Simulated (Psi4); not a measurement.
# A workflow on SnH2ClO2 (SMILES [OH][Sn]([OH])[Cl])

Aim: a geometry optimisation (doublet SnH2ClO2, UMP2/def2-SVPD), then the energy (singlet [SnH2ClO2]+, MP2/def2-SVPD), then a structure relaxation (singlet [SnH2ClO2]+, MP2/def2-SVPD), then the energy (singlet [SnH2ClO2]−, MP2/def2-SVPD), then a structure relaxation (singlet [SnH2ClO2]−, MP2/def2-SVPD) of ClH2O2Sn. 

Program for the calculation: Psi4 1.11.

### 1 The molecule

The species is SnH2ClO2 (6 atoms), meant as a doublet with charge 0. SMILES: `[OH][Sn]([OH])[Cl]`. The coordinates come from a PBE0-D4/def2-TZVP relaxation. This is one conformer, not always the lowest. The run starts from this shape.

Bond lengths: O1–Sn2 1.969 Å, Sn2–O3 1.960 Å, Sn2–Cl4 2.349 Å, O1–H5 0.962 Å, O3–H6 0.964 Å. Angles: O1–Sn2–O3 101.9°, O1–Sn2–Cl4 109.1°, O3–Sn2–Cl4 108.0°, Sn2–O1–H5 114.3°, Sn2–O3–H6 110.7°.

### 2 A geometry optimisation at UMP2/def2-SVPD (density fitting, core potential, density fitting for correlation) (run 1)

The input, clh2o2sn.in:

```
memory 1600 MB

molecule geom {
  0 2
  O     -0.447400     1.400500    -0.158300
  Sn     0.371800    -0.318200    -0.659700
  O      1.256500    -0.847900     1.007700
  Cl    -1.328200    -1.877100    -1.106600
  H     -1.182700     1.666400    -0.718500
  H      1.372100    -0.087800     1.589200
  symmetry c1
}

set basis def2-SVPD
set reference uhf
set num_frozen_docc 11

opt("mp2")
```

Launch:

```console
psi4 -i clh2o2sn.in -o clh2o2sn.out -n 1
```

clh2o2sn.out:

```text
[...]
    !!!  WARNING: ECP capability is in beta. Please check occupations closely.  !!!
[...]
  Running in c1 symmetry.
[...]
  Nuclear repulsion =  256.603148415413614
[...]
  Multiplicity = 2
[...]
  Nalpha       = 29
  Nbeta        = 28
[...]
    Number of basis functions: 121
[...]
   @DF-UHF iter   1:  -823.29697668268329   -1.96013e+00   6.30558e-03 ADIIS/DIIS
[...]
	Warning: cc_lambda option is changed to TRUE
	For this residual convergence, default PCG convergence is:     1.00e-07
[...]
	DF-SCS-MP2 Total Energy (a.u.)     :  -824.17396540823336
	DF-SOS-MP2 Total Energy (a.u.)     :  -824.16082844651271
[...]
	Warning: cc_lambda option is changed to TRUE
	For this residual convergence, default PCG convergence is:     1.00e-07
[...]
	Warning: cc_lambda option is changed to TRUE
	For this residual convergence, default PCG convergence is:     1.00e-07
[...]
   @DF-UHF iter  15:  -823.54827488575097    4.54747e-13   5.20415e-11 DIIS
[...]
   @S^2 Observed:                7.643507516E-01
[...]
    Orbital Energies [Eh]
    ---------------------
    Alpha Occupied:
       1A   -104.802582     2A    -20.580435     3A    -20.573786
       4A    -10.562164     5A     -8.039486     6A     -8.033841
       7A     -8.033681     8A     -5.941245     9A     -4.132481
      10A     -4.128238    11A     -4.127191    12A     -1.418329
      13A     -1.408977    14A     -1.398043    15A     -1.394249
      16A     -1.392158    17A     -1.301862    18A     -1.276432
      19A     -1.080710    20A     -0.721785    21A     -0.670887
      22A     -0.604237    23A     -0.544630    24A     -0.539434
      25A     -0.522028    26A     -0.511273    27A     -0.470646
      28A     -0.467995    29A     -0.383634
    Alpha Virtual:
[...]
  @DF-UHF Final Energy:  -823.54827488575097
   => Energetics <=
    Nuclear Repulsion Energy =            252.5148990859235312
    One-Electron Energy =               -1722.6967476176500895
    Two-Electron Energy =                 646.6335736459755026
    Total Energy =                       -823.5482748857509705
  UHF NO Occupations:
  HONO-2 :   27  A 1.9981307
  HONO-1 :   28  A 1.9966839
[...]
 Multipole Moments:
 ------------------------------------------------------------------------------------
     Multipole            Electronic (a.u.)      Nuclear  (a.u.)        Total (a.u.)
 ------------------------------------------------------------------------------------
 L = 1.  Multiply by 2.5417464519 to convert [e a0] to [Debye]
 Dipole X            :         20.9943780          -20.6879193            0.3064586
 Dipole Y            :          9.9314258           -9.1139678            0.8174580
 Dipole Z            :        -11.9642117           11.2021022           -0.7621094
 Magnitude           :                                                    1.1588638
[...]
	DF-SCS-MP2 Total Energy (a.u.)     :  -824.17555476148368
	DF-SOS-MP2 Total Energy (a.u.)     :  -824.16249107675594
	DF-SCS(N)-MP2 Total Energy (a.u.)  :  -823.86671740946008
[...]
	DF-MP2 Total Energy (a.u.)         :  -824.20168213093916
[...]
    Final optimized geometry and variables:
    Molecular point group: c1
    Full point group: C1
    Geometry (in Angstrom), charge = 0, multiplicity = 2:
    O           -0.512635791363     1.923391202101     0.418352051623
    SN           0.306942055736     0.180252539562    -0.122656336200
    O            1.275401830513    -0.316273363605     1.547025587702
    CL          -1.402498576884    -1.429909033955    -0.536956678365
    H           -1.219853487654     2.250564870629    -0.157596892360
    H            1.259900315181     0.412486073759     2.189175921434
    Psi4 run time: 0:02:50.04
[...]
```

Standard output:

```text
Optimizer: Optimization complete!
```

It took 2.9 min on 1 thread of Intel Xeon Platinum 8259CL at 2.50GHz (Skylake/Cascade Lake), shared host; peak memory 0.77 GiB.

Steps, from the record of the run:

| step | energy from the first frame kept (eV) | largest force (eV/Å) |
| --- | --- | --- |
| 0 | 0.0000 | 0.8180 |
| 1 | -0.0327 | 0.3581 |
| 2 | -0.0377 | 0.0319 |
| 3 | -0.0381 | 0.0205 |
| 4 | -0.0389 | 0.0168 |
| 5 | -0.0391 | 0.0129 |
| 6 | -0.0392 | 0.0079 |
| 7 | -0.0392 | 0.0048 |
| 8 | -0.0393 | 0.0038 |

After the run. Bond lengths: O1–Sn2 2.001 Å, Sn2–O3 1.993 Å, Sn2–Cl4 2.385 Å, O1–H5 0.969 Å, O3–H6 0.971 Å. Angles: O1–Sn2–O3 100.9°, O1–Sn2–Cl4 110.0°, O3–Sn2–Cl4 109.0°, Sn2–O1–H5 115.6°, Sn2–O3–H6 111.0°.

### 3 The singlet cation: the energy at MP2/def2-SVPD (density fitting, core potential, density fitting for correlation) (run 2)

The input, job.inp:

```
memory 1600 mb

molecule {
  1 1
  O     -0.452986     1.429083    -0.128738
  Sn     0.366591    -0.314055    -0.669746
  O      1.335051    -0.810581     0.999936
  Cl    -1.342849    -1.924217    -1.084046
  H     -1.160204     1.756257    -0.704687
  H      1.319550    -0.081822     1.642086
  symmetry c1
}

set {
  num_frozen_docc 11
}

energy("mp2/def2-SVPD")
print_variables()
```

Launch:

```console
psi4 -i job.inp -o job.out -n 1
```

job.out:

```text
[...]
    !!!  WARNING: ECP capability is in beta. Please check occupations closely.  !!!
[...]
  Running in c1 symmetry.
[...]
  Nuclear repulsion =  252.514934513941881
[...]
  Multiplicity = 1
[...]
  Nalpha       = 28
  Nbeta        = 28
[...]
    Number of basis functions: 121
[...]
   @DF-RHF iter   1:  -822.95962449903698   -1.69220e+00   5.81535e-03 DIIS/ADIIS
[...]
   @DF-RHF iter  15:  -823.19566788847044   -3.86535e-12   4.86398e-09 DIIS
[...]
    Orbital Energies [Eh]
    ---------------------
    Doubly Occupied:
       1A   -105.040150     2A    -20.808019     3A    -20.798858
       4A    -10.796606     5A     -8.271157     6A     -8.267751
       7A     -8.267585     8A     -6.208211     9A     -4.402634
      10A     -4.395311    11A     -4.394614    12A     -1.676631
      13A     -1.671904    14A     -1.666202    15A     -1.659929
      16A     -1.656879    17A     -1.511212    18A     -1.487881
      19A     -1.289025    20A     -0.924572    21A     -0.879331
      22A     -0.804733    23A     -0.739811    24A     -0.730525
      25A     -0.712741    26A     -0.704420    27A     -0.679734
      28A     -0.677308
[...]
  @DF-RHF Final Energy:  -823.19566788847044
   => Energetics <=
    Nuclear Repulsion Energy =            252.5149345139418813
    One-Electron Energy =               -1709.1737415361242256
    Two-Electron Energy =                 633.4631391337119339
    Total Energy =                       -823.1956678884704388
[...]
 Multipole Moments:
 ------------------------------------------------------------------------------------
     Multipole            Electronic (a.u.)      Nuclear  (a.u.)        Total (a.u.)
 ------------------------------------------------------------------------------------
 L = 1.  Multiply by 2.5417464519 to convert [e a0] to [Debye]
 Dipole X            :         21.1494289          -20.6879035            0.4615254
 Dipole Y            :          9.9305935           -9.1139787            0.8166149
 Dipole Z            :        -12.3619098           11.2021036           -1.1598062
 Magnitude           :                                                    1.4916487
[...]
```

It took 5.4 s on 1 thread of Intel Xeon Platinum 8259CL at 2.50GHz (Skylake/Cascade Lake), shared host; peak memory 0.26 GiB.

### 4 The singlet cation: a geometry optimisation at MP2/def2-SVPD (density fitting, core potential, density fitting for correlation) (run 3)

The input, calc.dat:

```
memory 1600 mb

molecule {
  1 1
  O     -0.452986     1.429083    -0.128738
  Sn     0.366591    -0.314055    -0.669746
  O      1.335051    -0.810581     0.999936
  Cl    -1.342849    -1.924217    -1.084046
  H     -1.160204     1.756257    -0.704687
  H      1.319550    -0.081822     1.642086
  symmetry c1
}

set basis def2-SVPD
set geom_maxiter 50
set num_frozen_docc 11

result, w = optimize("mp2", return_wfn=True)
print_variables()
```

Launch:

```console
psi4 -i calc.dat -o calc.out -n 1
```

calc.out:

```text
[...]
    !!!  WARNING: ECP capability is in beta. Please check occupations closely.  !!!
[...]
  Running in c1 symmetry.
[...]
  Nuclear repulsion =  252.514934513941881
[...]
  Multiplicity = 1
[...]
  Nalpha       = 28
  Nbeta        = 28
[...]
    Number of basis functions: 121
[...]
   @DF-RHF iter   1:  -822.95962449903698   -1.69220e+00   5.81535e-03 DIIS/ADIIS
[...]
    !!!  WARNING: ECP capability is in beta. Please check occupations closely.  !!!
[...]
   @DF-RHF iter  13:  -823.24934450883404   -7.95808e-13   2.83609e-11 DIIS
[...]
    Orbital Energies [Eh]
    ---------------------
    Doubly Occupied:
       1A   -105.045675     2A    -20.813037     3A    -20.807465
       4A    -10.804177     5A     -8.278730     6A     -8.275435
       7A     -8.275215     8A     -6.199987     9A     -4.396124
      10A     -4.388520    11A     -4.386435    12A     -1.673349
      13A     -1.672923    14A     -1.659074    15A     -1.658268
      16A     -1.656463    17A     -1.517310    18A     -1.499888
      19A     -1.309872    20A     -0.942371    21A     -0.895825
      22A     -0.817765    23A     -0.755945    24A     -0.747581
      25A     -0.733667    26A     -0.732837    27A     -0.696040
      28A     -0.692015
[...]
  @DF-RHF Final Energy:  -823.24934450883404
   => Energetics <=
    Nuclear Repulsion Energy =            258.2678842298286099
    One-Electron Energy =               -1720.3704704697197485
    Two-Electron Energy =                 638.8532417310569826
    Total Energy =                       -823.2493445088340422
[...]
 Multipole Moments:
 ------------------------------------------------------------------------------------
     Multipole            Electronic (a.u.)      Nuclear  (a.u.)        Total (a.u.)
 ------------------------------------------------------------------------------------
 L = 1.  Multiply by 2.5417464519 to convert [e a0] to [Debye]
 Dipole X            :          5.4775236           -5.6940561           -0.2165325
 Dipole Y            :          9.3857101           -8.6604727            0.7252373
 Dipole Z            :          6.3202190           -6.4202329           -0.1000139
 Magnitude           :                                                    0.7634516
[...]
  -Total Gradient:
     Atom            X                  Y                   Z
    ------   -----------------  -----------------  -----------------
       1        0.000085962484    -0.000057697053     0.000055426158
       2       -0.000089805010     0.000032669286    -0.000043940744
       3        0.000010406749     0.000018445948    -0.000022611545
       4        0.000017181132     0.000020791919     0.000014005758
       5       -0.000018283162    -0.000030281665    -0.000020541607
       6       -0.000005462191     0.000016071569     0.000017661986
[...]
    Final optimized geometry and variables:
    Molecular point group: c1
    Full point group: C1
    Geometry (in Angstrom), charge = 1, multiplicity = 1:
    O           -0.277310526233     2.064895183935     0.017740048775
    SN           0.103871275707     0.174648236790     0.119291630269
    O            1.497074820135    -0.368835689015     1.331831377915
    CL          -0.941372438141    -1.452316825139    -1.061883800504
    H           -0.983896340651     2.343739903647    -0.596800397691
    H            1.930780668136     0.351984161686     1.830396803136
  Variable Map:
  ----------------------------------------------------------------------------
  "CURRENT CORRELATION ENERGY"           =>      -0.652211069091
  "CURRENT ENERGY"                       =>    -823.901555577925
[...]
```

Standard output:

```text
Optimizer: Optimization complete!
```

Wall time 79 s (1 thread of Intel Xeon Platinum 8259CL at 2.50GHz (Skylake/Cascade Lake), shared host); peak memory 0.41 GiB.

The path in brief:

| step | energy from the first frame kept (eV) | largest force (eV/Å) |
| --- | --- | --- |
| 0 | 0.0000 | 3.0331 |
| 1 | -0.6296 | 1.5450 |
| 2 | -1.0144 | 0.6477 |
| 3 | -1.0861 | 0.4963 |
| 4 | -1.0969 | 0.1985 |
| 5 | -1.0996 | 0.0404 |
| 6 | -1.0997 | 0.0137 |
| 7 | -1.0997 | 0.0101 |
| 8 | -1.0998 | 0.0060 |

After the run. Bond lengths: O1–Sn2 1.931 Å, Sn2–O3 1.925 Å, Sn2–Cl4 2.266 Å, O1–H5 0.977 Å, O3–H6 0.978 Å. Angles: O1–Sn2–O3 116.9°, O1–Sn2–Cl4 125.8°, O3–Sn2–Cl4 117.3°, Sn2–O1–H5 117.1°, Sn2–O3–H6 115.7°.

(Continued in part 2 of 2.)
